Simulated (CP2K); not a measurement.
**B2H2ClF (SMILES FBBCl): GFN2-xTB**

Aim: the vertical ionisation energy of B2H2ClF at GFN2-xTB, from 2 runs. 

Program for the calculation: CP2K 2026.2.

1 further run of the same task is left out (set aside as unsound or not needed).

## (1) Starting point

B2H2ClF: 6 atoms, total charge 0, spin state singlet. As SMILES, `FBBCl`. The coordinates come from a GFN2-xTB relaxation. This is one conformer, not always the lowest.

Bond lengths: F1–B2 1.318 Å, B2–B3 1.707 Å, B3–Cl4 1.693 Å, B2–H5 1.182 Å, B3–H6 1.179 Å. Angles: F1–B2–B3 121.4°, B2–B3–Cl4 122.1°, F1–B2–H5 113.2°, B3–B2–H5 125.3°, B2–B3–H6 122.8°, Cl4–B3–H6 115.1°.

## (2) The energy at GFN2-xTB

molecule.xyz reads:

```xyz
6

F      0.966960    -1.176170    -1.092260
B      0.811930    -0.102550    -0.343070
B     -0.683540     0.257610     0.397960
Cl    -2.040610    -0.738740     0.219050
H      1.794020     0.547990    -0.252090
H     -0.848770     1.211870     1.070420
```

gas.inp reads:

```
&GLOBAL
 PROJECT gas
 RUN_TYPE ENERGY
 PRINT_LEVEL MEDIUM
&END GLOBAL

&FORCE_EVAL
 METHOD QUICKSTEP
 &DFT
  # Quickstep
  &QS
   METHOD XTB
   EPS_DEFAULT 1.0E-10
   &XTB
    GFN_TYPE TBLITE
    &TBLITE
     METHOD GFN2
    &END TBLITE
    CHECK_ATOMIC_CHARGES F
   &END XTB
  &END QS
  # no periodic images
  &POISSON
   PERIODIC NONE
   POISSON_SOLVER ANALYTIC
  &END POISSON
  &SCF
   SCF_GUESS ATOMIC
   EPS_SCF 1.0E-06
   MAX_SCF 150
   ADDED_MOS 2
   &DIAGONALIZATION
    ALGORITHM STANDARD
   &END DIAGONALIZATION
   &MIXING
    METHOD DIRECT_P_MIXING
    ALPHA 0.4
   &END MIXING
  &END SCF
  &PRINT
   &MOMENTS
    PERIODIC F
    REFERENCE COM
    MAX_MOMENT 1
   &END MOMENTS
   &MO ON
    ENERGIES T
    OCCUPATION_NUMBERS T
    NDIGITS 6
    &EACH
     QS_SCF 0
    &END EACH
    ADD_LAST NUMERIC
   &END MO
   &HIRSHFELD OFF
   &END HIRSHFELD
  &END PRINT
 &END DFT
 &SUBSYS
  &CELL
   ABC 11.8 10.4 10.2
   PERIODIC NONE
  &END CELL
  &TOPOLOGY
   COORD_FILE_NAME molecule.xyz
   COORD_FILE_FORMAT XYZ
   &CENTER_COORDINATES
   &END CENTER_COORDINATES
  &END TOPOLOGY
 &END SUBSYS
&END FORCE_EVAL
```

Run with:

```bash
$ OMP_NUM_THREADS=1 cp2k.psmp gas.inp > gas.out
```

Standard output (excerpt; [...] marks lines left out):

```text
CP2K| version string:                                       CP2K version 2026.2
[...]
 GLOBAL| Method name                                                        CP2K
[...]
 GLOBAL| Run type                                                         ENERGY
[...]
                             - Atoms:                                          6
[...]
                             - Spherical basis functions:                     23
[...]
 Number of electrons:                                                         22
[...]
  *** SCF run converged in    18 steps ***
[...]
  Fermi energy:                                                -0.35215129226325
[...]
 TB_DIPOLE| Moment [Debye]          0.47049574       1.38801739       0.73571228
 TB_DIPOLE| Derivative [a.u.]       0.00000000       0.00000000       0.00000000
[...]
 ENERGY| Total FORCE_EVAL ( QS ) energy [hartree]            -12.814015787798317
[...]
```

It took 0.97 s on 1 thread of Intel Xeon Platinum 8488C (Sapphire Rapids), shared host; peak memory 0.19 GiB.

## (3) The doublet cation

molecule.xyz is that of step 2.

job.inp reads:

```
&global
   project job
   run_type ENERGY
   print_level MEDIUM
&end
&force_eval
   method QS
   &dft
      charge 1
      multiplicity 2
      spin_polarized T
      &qs
         method XTB
         eps_default 1.0E-10
         &xtb
            gfn_type TBLITE
            &tblite
               method GFN2
            &end
            check_atomic_charges F
         &end
      &end
      &poisson
         periodic NONE
         poisson_solver ANALYTIC
      &end
      &scf
         scf_guess ATOMIC
         eps_scf 1.0E-06
         max_scf 150
         added_mos 2
         &diagonalization
            algorithm STANDARD
         &end
         &mixing
            method DIRECT_P_MIXING
            alpha 0.4
         &end
         &smear ON
            method FERMI_DIRAC
            electronic_temperature [K] 300
         &end
      &end
      &print
         &moments
            periodic F
            reference COM
            max_moment 1
         &end
         &mo ON
            energies T
            occupation_numbers T
            ndigits 6
            &each
               qs_scf 0
            &end
            add_last NUMERIC
         &end
         &hirshfeld OFF
         &end
      &end
   &end
   &subsys
      &cell
         abc 11.8 10.4 10.2
         periodic NONE
      &end
      &topology
         coord_file_name molecule.xyz
         coord_file_format XYZ
         &center_coordinates
         &end
      &end
   &end
&end
```

Run with:

```bash
$ OMP_NUM_THREADS=1 cp2k.psmp -i job.inp -o job.out
```

Standard output (excerpt; [...] marks lines left out):

```text
CP2K| version string:                                       CP2K version 2026.2
[...]
 GLOBAL| Method name                                                        CP2K
[...]
 GLOBAL| Run type                                                         ENERGY
[...]
                             - Atoms:                                          6
[...]
                             - Spherical basis functions:                     23
[...]
 Number of electrons:                                                         11
[...]
  *** SCF run converged in    24 steps ***
[...]
  Fermi energy:                                                -0.63463395759342
[...]
 TB_DIPOLE| Moment [Debye]          1.32495470       3.48295160       1.80267594
 TB_DIPOLE| Derivative [a.u.]       0.00000000       0.00000000       0.00000000
[...]
 ENERGY| Total FORCE_EVAL ( QS ) energy [hartree]            -12.302664495894572
[...]
```

It took 1 s on 1 thread of Intel Xeon Platinum 8488C (Sapphire Rapids), shared host; peak memory 0.18 GiB.

## (4) Outcome

At GFN2-xTB:

| quantity | value |
| --- | --- |
| singlet B2H2ClF: total energy | -12.81402 Eh |
| singlet B2H2ClF: dipole moment (from atomic charges alone) | 1.64 D |
| singlet B2H2ClF: HOMO energy | -10.75 eV |
| singlet B2H2ClF: LUMO energy | -8.69 eV |
| singlet B2H2ClF: HOMO–LUMO gap | 2.06 eV |
| doublet cation: total energy | -12.30266 Eh |
| doublet cation: HOMO energy (highest over α and β) | -17.40 eV |
| doublet cation: LUMO energy (lowest over α and β) | -17.14 eV |
| vertical ionisation energy (to the doublet cation) | 13.915 eV |

In words: The vertical ionisation energy comes to 13.91 eV (321 kcal/mol). No empirical shift is applied, and without it xTB methods put this difference several eV too high. The dipole (singlet B2H2ClF) comes from point charges on the atoms alone, without atomic dipoles, so it is partial.
